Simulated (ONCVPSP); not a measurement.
**Pseudopotential generation for nickel: ONCV, PBE**

Do these settings give a usable potential? It is generated, then checked for transferability, scattering, ghosts and hardness.

Method: ONCVPSP 4.0.1.1 (patched build), PBE, scalar-relativistic.

### 1 Settings

Typed settings, in words:

```
element                 : nickel (Ni, Z = 28)
type                    : optimised norm-conserving Vanderbilt (ONCV)
frozen core             : [Ne]
valence charge          : 18
reference configuration : 3s2 3p6 3d8 4s2
partial waves           : 3s+4s: rc 1.00 bohr, ncon 4, nbas 8, qcut 15.2 1/bohr, 3 projectors, debl 0.5 Ha; 3p: rc 0.85 bohr, ncon 4, nbas 8, qcut 10.4 1/bohr, 2 projectors, debl 2.6 Ha; 3d: rc 1.35 bohr, ncon 4, nbas 9, qcut 12.9 1/bohr, 1 projector
local potential         : polynomial inside 0.65 bohr (lpopt 4, dvloc0 3 Ha)
core correction         : Teter function fitted to the true core (icmod 2), fcfact 0.35
```

The nodes and maxima of the atom's own shells, from an earlier all-electron run, set the scale for the radii.

All-electron outer shells of the reference configuration (PBE, scalar-relativistic, ld1.x):

```tsv
shell	level (eV)	outermost node (bohr)	outermost maximum (bohr)
2p	-844.68	–	0.16
3s	-111.06	0.30	0.64
3p	-71.39	0.27	0.65
3d	-8.87	–	0.63
4s	-5.64	0.92	2.24
4p	-1.22	1.00	3.17
```

### 2 The generation run

Ni.dat

```
# ATOM AND REFERENCE CONFIGURATION
# atsym  z   nc   nv     iexc    psfile
  Ni 28.00    3    4        4      upf
#
#   n    l    f
    1    0    2.00
    2    0    2.00
    2    1    6.00
    3    0    2.00
    3    1    6.00
    3    2    8.00
    4    0    2.00
#
# PSEUDOPOTENTIAL AND OPTIMIZATION
# lmax
    2
#
#   l,   rc,      ep,       ncon, nbas, qcut
    0    1.00    0.00    4    8   15.20
    1    0.85    0.00    4    8   10.40
    2    1.35    0.00    4    9   12.90
#
# LOCAL POTENTIAL
# lloc, lpopt,  rc(5),   dvloc0
    4    4    0.65    3.00
#
# VANDERBILT-KLEINMAN-BYLANDER PROJECTORs
# l, nproj, debl
    0    3    0.50
    1    2    2.60
    2    1    2.50
#
# MODEL CORE CHARGE
# icmod, fcfact, rcfact
    2    0.35    0.60
#
# LOG DERIVATIVE ANALYSIS
# epsh1, epsh2, depsh
   -6.00    5.00    0.04
#
# OUTPUT GRID
# rlmax, drl
    6.00    0.01
#
# TEST CONFIGURATIONS
# ncnf
    4
# nvcnf
#   n    l    f
    4
    3    0    2.00
    3    1    6.00
    3    2    8.00
    4    0    1.00
#
    4
    3    0    2.00
    3    1    6.00
    3    2    8.00
    4    0    0.00
#
    4
    3    0    2.00
    3    1    6.00
    3    2    7.00
    4    0    0.00
#
    4
    3    0    2.00
    3    1    6.00
    3    2    6.00
    4    0    0.00
#
```

On the command line:

```bash
$ oncvpsp.x < Ni.dat > Ni.out
```

Output in Ni.out (without the consistency checks and plot data):

```text
ONCVPSP  (Optimized Norm-Conservinng Vanderbilt PSeudopotential)
scalar-relativistic version 4.0.1.1, modified

#   n    l    f        energy (Ha)
    1    0    2.00    -3.0179302E+02
    2    0    2.00    -3.6081658E+01
    2    1    6.00    -3.1041524E+01
    3    0    2.00    -4.0813551E+00
    3    1    6.00    -2.6234603E+00
    3    2    8.00    -3.2611809E-01
    4    0    2.00    -2.0737762E-01

Reference configufation results
  iterations    31
  all-electron total energy (Ha)   -1.52053716D+03

Begin loop to  construct optimized pseudo wave functions
and semi-local pseudopoentials for all angular momenta

   Wellstate for l =  0  n =  5
     eigenvalue =   0.2926
     asymptotic potential =   0.7926
     half-point radius =  6.8927

Calculating optimized projector #   1

 for l=   0

    Fraction of norm inside rc  0.837984
    Optimizing pswf for qcut=  15.21 a_B^-1,  ecut= 115.75 Ha
    Residual kinetic energy error=  3.66D-08 Ha

    Energy error per electron        Cutoff
         Ha          eV             Ha
         0.01000     0.27211       54.14
         0.00100     0.02721       69.08
         0.00010     0.00272       81.71
         0.00001     0.00027       92.35

Calculating optimized projector #   2

 for l=   0

    Fraction of norm inside rc  0.027117
    Optimizing pswf for qcut=  15.21 a_B^-1,  ecut= 115.75 Ha
    Residual kinetic energy error=  2.58D-09 Ha

    Energy error per electron        Cutoff
         Ha          eV             Ha
         0.01000     0.27211       36.36
         0.00100     0.02721       55.52
         0.00010     0.00272       71.18
         0.00001     0.00027       84.41

Calculating optimized projector #   3

 for l=   0

    Fraction of norm inside rc  0.014734
    Optimizing pswf for qcut=  15.21 a_B^-1,  ecut= 115.75 Ha
    Residual kinetic energy error=  1.39D-09 Ha

    Energy error per electron        Cutoff
         Ha          eV             Ha
         0.01000     0.27211       31.29
         0.00100     0.02721       51.79
         0.00010     0.00272       68.19
         0.00001     0.00027       81.96

WARNING wellstate: negative energy specified for n= 4 l=  1
WARNING scattering state with energy  0.25000000
WARNING will be used for the first projector

   Wellstate for l =  1  n =  4
     eigenvalue =   0.2500
     asymptotic potential =   0.7500
     half-point radius =  3.2511

Calculating optimized projector #   1

 for l=   1

    Fraction of norm inside rc  0.646652
    Optimizing pswf for qcut=  10.41 a_B^-1,  ecut=  54.23 Ha
    Residual kinetic energy error=  2.86D-04 Ha

    Energy error per electron        Cutoff
         Ha          eV             Ha
         0.01000     0.27211       30.79
         0.00100     0.02721       38.58
         0.00010     0.00272      161.34
         0.00001     0.00027      282.87

Calculating optimized projector #   2

 for l=   1

    Fraction of norm inside rc  0.040068
    Optimizing pswf for qcut=  10.41 a_B^-1,  ecut=  54.23 Ha
    Residual kinetic energy error=  3.44D-05 Ha

    Energy error per electron        Cutoff
         Ha          eV             Ha
         0.01000     0.27211       23.58
         0.00100     0.02721       32.39
         0.00010     0.00272       40.03
         0.00001     0.00027      100.55

Calculating optimized projector #   1

 for l=   2

    Fraction of norm inside rc  0.784696
    Optimizing pswf for qcut=  12.89 a_B^-1,  ecut=  83.12 Ha
    Residual kinetic energy error=  4.72D-07 Ha

    Energy error per electron        Cutoff
         Ha          eV             Ha
         0.01000     0.27211       50.75
         0.00100     0.02721       60.51
         0.00010     0.00272       68.08
         0.00001     0.00027       74.29

Construct Vanderbilt / Kleinmman-Bylander projectors

B matrix Hermiticity error, ll=   0
   1   2    4.3641E-04
   1   3   -3.7231E-04
   2   3    1.1005E-05

  Orthonormal projector coefficients  3.3631E+01  5.2233E+00  7.6602E-01

B matrix Hermiticity error, ll=   1
   1   2    3.6616E-04

  Orthonormal projector coefficients  7.9277E+00  2.4641E+00

Model core correction analysis
  based on d2Exc/dn_idn_j

d2excae - all-electron derivatives

   -4.366262D-02   -4.047965D-02   -2.932659D-02   -1.880464D-03
   -4.047985D-02   -3.883720D-02   -2.894607D-02   -2.235711D-03
   -2.932700D-02   -2.894630D-02   -2.657990D-02   -6.554948D-03
   -1.880311D-03   -2.235406D-03   -6.553522D-03   -3.205955D-02

d2excps - pseudofunction derivatives with no core correction

   -4.392584D-02   -4.172683D-02   -3.206877D-02   -2.004043D-03
   -4.172691D-02   -4.009867D-02   -3.117344D-02   -2.400929D-03
   -3.206906D-02   -3.117362D-02   -2.782439D-02   -6.594920D-03
   -2.003894D-03   -2.400635D-03   -6.593494D-03   -3.206500D-02

rms 2nd derivative error    1.400199E-03

amplitude prefactor, scale prefactor
    9.9319    1.1996

d2excps - pseudofunction derivatives with core correction

   -4.244653D-02   -3.990054D-02   -3.176976D-02   -1.889586D-03
   -3.990069D-02   -3.790689D-02   -3.075827D-02   -2.265416D-03
   -3.177004D-02   -3.075841D-02   -2.785124D-02   -6.562865D-03
   -1.889431D-03   -2.265111D-03   -6.561440D-03   -3.205696D-02

rms 2nd derivative error    1.202572E-03

Pseudoatom total energy -167.401876

Diagnostic tests using Vanderbilt-Kleinman-Bylander pseudopotentials
  1 or more projectors used as specified by nproj input data

   l    rcore       rmatch      e in        delta e   norm test  slope test

   0   1.0021223   1.0325489  -4.0813551  -0.0000096   1.0002112   1.0002271
   0   1.0021223   1.0325489  -0.2073776   0.0000107   1.0001135   1.0000894
   0   1.0021223   1.0325489   0.2926224   0.0000798   1.0005342   1.0005342

   1   0.8526587   0.8785473  -2.6234603  -0.0000566   1.0002030   1.0002682
   1   0.8526587   0.8785473   0.2500000   0.0000274   1.0004631   1.0004631

   2   1.3515116   1.3925464  -0.3261181  -0.0000033   0.9999975   1.0000091

 Testing for bound ghosts
   n   l    E NL Schr. Eq   E Basis Diag.   E Cutoff

   1   0       -4.081365       -4.081293    347.87
   2   0       -0.207367        0.228782    347.87

   2   1       -2.623517       -2.620384    415.69

   3   2       -0.326121       -0.322986    188.72

 Testing for highly-localized positive-energy ghosts
       l    <radius>/rc     E Basis Diag.   E Cutoff

       0        0.997728       44.326306    347.87  WARNING - GHOST(+)

Test configuration 0

   n   l     f        eae           eps        diff
   1   0  2.0000 -301.79302479
   2   0  2.0000  -36.08165790
   2   1  6.0000  -31.04152425
   3   0  2.0000   -4.08135507   -4.08136463   -9.56D-06
   3   1  6.0000   -2.62346029   -2.62351684   -5.66D-05
   3   2  8.0000   -0.32611809   -0.32612135   -3.26D-06
   4   0  2.0000   -0.20737762   -0.20736692    1.07D-05

    Total energies and differences
      AE_ref= -1.52053716D+03  AE_tst= -1.52053716D+03  dif=  0.00D+00
      PS_ref= -1.67401876D+02  PS_tst= -1.67401876D+02  dif=  7.67D-13
      PSP excitation error= -7.67D-13

Test configuration 1

   n   l     f        eae           eps        diff
   1   0  2.0000 -302.12970706
   2   0  2.0000  -36.41105929
   2   1  6.0000  -31.37153017
   3   0  2.0000   -4.41610021   -4.41594990    1.50D-04
   3   1  6.0000   -2.95872329   -2.95856383    1.59D-04
   3   2  8.0000   -0.65871516   -0.65896062   -2.45D-04
   4   0  1.0000   -0.48450941   -0.48440277    1.07D-04

    Total energies and differences
      AE_ref= -1.52053716D+03  AE_tst= -1.52019455D+03  dif=  3.43D-01
      PS_ref= -1.67401876D+02  PS_tst= -1.67059280D+02  dif=  3.43D-01
      PSP excitation error=  1.57D-05

Test configuration 2

   n   l     f        eae           eps        diff
   1   0  2.0000 -302.52322818
   2   0  2.0000  -36.79354193
   2   1  6.0000  -31.75492161
   3   0  2.0000   -4.80484065   -4.80463899    2.02D-04
   3   1  6.0000   -3.34774717   -3.34744455    3.03D-04
   3   2  8.0000   -1.04241554   -1.04309948   -6.84D-04

    Total energies and differences
      AE_ref= -1.52053716D+03  AE_tst= -1.51955692D+03  dif=  9.80D-01
      PS_ref= -1.67401876D+02  PS_tst= -1.66421778D+02  dif=  9.80D-01
      PSP excitation error=  1.45D-04

Test configuration 3

   n   l     f        eae           eps        diff
   1   0  2.0000 -303.27509033
   2   0  2.0000  -37.56643301
   2   1  6.0000  -32.52586860
   3   0  2.0000   -5.53382286   -5.53654444   -2.72D-03
   3   1  6.0000   -4.06840434   -4.07109738   -2.69D-03
   3   2  7.0000   -1.72953876   -1.72951863    2.01D-05

    Total energies and differences
      AE_ref= -1.52053716D+03  AE_tst= -1.51818005D+03  dif=  2.36D+00
      PS_ref= -1.67401876D+02  PS_tst= -1.65044217D+02  dif=  2.36D+00
      PSP excitation error= -5.44D-04

Test configuration 4

   n   l     f        eae           eps        diff
   1   0  2.0000 -304.15207344
   2   0  2.0000  -38.47095693
   2   1  6.0000  -33.42827183
   3   0  2.0000   -6.36070931   -6.36430880   -3.60D-03
   3   1  6.0000   -4.88499776   -4.88879309   -3.80D-03
   3   2  6.0000   -2.51637760   -2.51028508    6.09D-03

    Total energies and differences
      AE_ref= -1.52053716D+03  AE_tst= -1.51606490D+03  dif=  4.47D+00
      PS_ref= -1.67401876D+02  PS_tst= -1.62931375D+02  dif=  4.47D+00
      PSP excitation error=  1.76D-03
```

Wall time 3.4 s (1 thread of AMD EPYC 9R45, shared host).

The projector energies used in the p channel were -2.623, 0.250 Ha; the program set a typed value aside.

All-electron and pseudo partial waves u(r) = r·R(r), from the program's wave files:

| r (bohr) | 3p AE | 3p PS | 3s AE | 3s PS |
| --- | --- | --- | --- | --- |
| 0.068 | -0.4399 | 0.0371 | 0.0289 | 0.0549 |
| 0.135 | -0.6400 | 0.1400 | -0.6163 | 0.1390 |
| 0.202 | -0.4218 | 0.2948 | -0.6231 | 0.2717 |
| 0.270 | -0.0093 | 0.4854 | -0.2230 | 0.4559 |
| 0.338 | 0.4146 | 0.6867 | 0.2811 | 0.6718 |
| 0.405 | 0.7572 | 0.8716 | 0.7142 | 0.8858 |
| 0.473 | 1.0027 | 1.0257 | 1.0292 | 1.0728 |
| 0.540 | 1.1475 | 1.1337 | 1.2126 | 1.2034 |
| 0.608 | 1.2136 | 1.1958 | 1.2917 | 1.2709 |
| 0.675 | 1.2183 | 1.2092 | 1.2907 | 1.2751 |
| 0.742 | 1.1815 | 1.1793 | 1.2370 | 1.2291 |
| 0.810 | 1.1165 | 1.1162 | 1.1495 | 1.1466 |
| 0.878 | 1.0356 | 1.0354 | 1.0447 | 1.0439 |
| 0.945 | 0.9484 | 0.9482 | 0.9353 | 0.9351 |
| 1.013 | 0.8580 | 0.8579 | 0.8253 | 0.8251 |
| 1.080 | 0.7710 | 0.7708 | 0.7223 | 0.7222 |
| 1.148 | 0.6869 | 0.6868 | 0.6259 | 0.6258 |
| 1.215 | 0.6099 | 0.6097 | 0.5400 | 0.5399 |
| 1.283 | 0.5380 | 0.5379 | 0.4623 | 0.4622 |
| 1.350 | 0.4738 | 0.4737 | 0.3950 | 0.3949 |
| 1.418 | 0.4152 | 0.4152 | 0.3355 | 0.3354 |
| 1.485 | 0.3637 | 0.3636 | 0.2847 | 0.2846 |
| 1.553 | 0.3172 | 0.3171 | 0.2403 | 0.2402 |
| 1.620 | 0.2767 | 0.2767 | 0.2030 | 0.2029 |
| 1.688 | 0.2405 | 0.2404 | 0.1706 | 0.1705 |
| 1.755 | 0.2092 | 0.2092 | 0.1435 | 0.1435 |

Densities times 4π (e/bohr³); a dash where the program caps the true core:

```csv
r (bohr),pseudo valence,true core,model core
0.068,3.211,–,520.3
0.202,19.64,–,294.6
0.338,47,108.9,86.27
0.473,63.36,11.25,10.69
0.608,56.63,1.076,0.2308
0.742,37.79,0.1022,0.01134
0.878,21,0.009393,0.0004036
1.013,11.18,0.0008869,0.0004872
1.148,6.125,8.469e-05,5.35e-06
1.283,3.542,8.198e-06,2.877e-05
1.418,2.163,7.975e-07,0
1.553,1.395,1e-07,0
1.688,0.9515,0,0
```

### 3 Transferability, from the output's test configurations

Excitation and ionisation energies from 3s2 3p6 3d8 4s2, with the error of the potential.

| valence configuration | charge | ΔE all-electron (eV) | error AE − PS (meV) |
| --- | --- | --- | --- |
| 3s2 3p6 3d8 4s1 | +1 | 9.323 | +0.4 |
| 3s2 3p6 3d8 4s0 | +2 | 26.674 | +3.9 |
| 3s2 3p6 3d7 4s0 | +3 | 64.140 | -15 |
| 3s2 3p6 3d6 4s0 | +4 | 121.696 | +48 |

### 4 Logarithmic derivatives

Taken from the files of the generation run. The phase is arctan(r·R′/R) of the radial function R, unwrapped, with energies in Ha. A pole is an energy at which the radial function vanishes at the test radius. The pseudo phase is shifted by a multiple of π to meet the all-electron one at the reference energy. Levels narrower than the energy grid can be missing from the poles. The last column is the largest difference on the grid between −0.5 and +0.5 Ha.

| channel | radius (bohr) | reference (Ha) | poles AE | poles PS | window around the reference with phases within 0.05 rad (Ha) | largest difference near zero (rad) |
| --- | --- | --- | --- | --- | --- | --- |
| s | 1.01 | -0.21 | -1.76 | -1.76 | the whole range | 0.000 |
| p | 0.86 | -2.62 | 2.47 | 2.47 | the whole range | 0.000 |
| d | 1.37 | -0.33 | 0.41 | 0.43 | below 1.8 | 0.007 |

Phases (rad) along the scan:

```
E (Ha)    d AE    d PS    p AE    p PS
 -5.96   1.303   1.304   0.244   0.244
 -5.40   1.285   1.286  -0.025  -0.025
 -4.84   1.264   1.265  -0.318  -0.319
 -4.28   1.236   1.238  -0.591  -0.591
 -3.72   1.200   1.202  -0.814  -0.814
 -3.16   1.151   1.153  -0.985  -0.985
 -2.60   1.076   1.079  -1.114  -1.114
 -2.04   0.945   0.951  -1.213  -1.213
 -1.48   0.659   0.669  -1.290  -1.290
 -0.92  -0.143  -0.132  -1.352  -1.352
 -0.36  -1.110  -1.109  -1.402  -1.402
  0.20  -1.489  -1.486  -1.445  -1.445
  0.76  -1.677  -1.666  -1.482  -1.482
  1.32  -1.820  -1.797  -1.514  -1.514
  1.88  -1.978  -1.928  -1.543  -1.543
  2.44  -2.209  -2.096  -1.569  -1.569
  3.00  -2.628  -2.361  -1.594  -1.594
  3.56  -3.312  -2.817  -1.617  -1.617
  4.12  -3.888  -3.430  -1.640  -1.640
  4.68  -4.192  -3.899  -1.662  -1.662
```

### 5 Convergence and ghost test

From the same output: the cutoffs (Ha) at which the residual kinetic energy of the hardest occupied pseudo-wave falls to 1 and 0.1 mHa per electron are 69 Ha and 161 Ha.

The program's own ghost test: no bound ghost flagged; GHOST(+) flagged for s at 1206.2 eV.

Cutoff (Ha) at which the first wave of each channel reaches a given error (Ha per electron):

| error | s | p | d |
| --- | --- | --- | --- |
| 1.0e-02 | 54.1 | 30.8 | 50.7 |
| 3.2e-03 | 61.9 | 34.7 | 55.8 |
| 1.0e-03 | 69.1 | 38.6 | 60.5 |
| 3.2e-04 | 75.7 | 44.9 | 64.5 |
| 1.0e-04 | 81.7 | 161.3 | 68.1 |
| 3.2e-05 | 87.2 | 257.2 | 71.5 |
| 1.0e-05 | 92.3 | 282.9 | 74.3 |

### 6 Results

| quantity | value |
| --- | --- |
| cutoffs for 1 and 0.1 mHa per electron, occupied waves | 69 Ha and 161 Ha |
| bound ghosts | none found |
| GHOST(+) flags | s at 1206 eV |
| largest test error (AE − PS) | +48 meV, for 3s2 3p6 3d6 4s0 |
| largest phase difference near zero energy, channels read | 0.007 rad |
| rms error of d²Exc/dn², without and with the model core | 1.40 and 1.20 mHa |
| projector energies reset by the program | p: -2.623, 0.250 Ha |

**Reading.** By total energies transferability is fair: the largest error is 48 meV on 121.7 eV, for 3s2 3p6 3d6 4s0. That test lies far up in energy; among those under 40 eV, nearer to bonding, the largest error is 3.9 meV. It counts as very hard, with 69 Ha needed at the looser tolerance. No bound ghost shows below the valence levels. Near zero energy the phases of the channels with partial waves agree within 0.007 rad. The program also flags highly localised states, GHOST(+) (s). These are tests on the free atom; a crystal test is still owed.
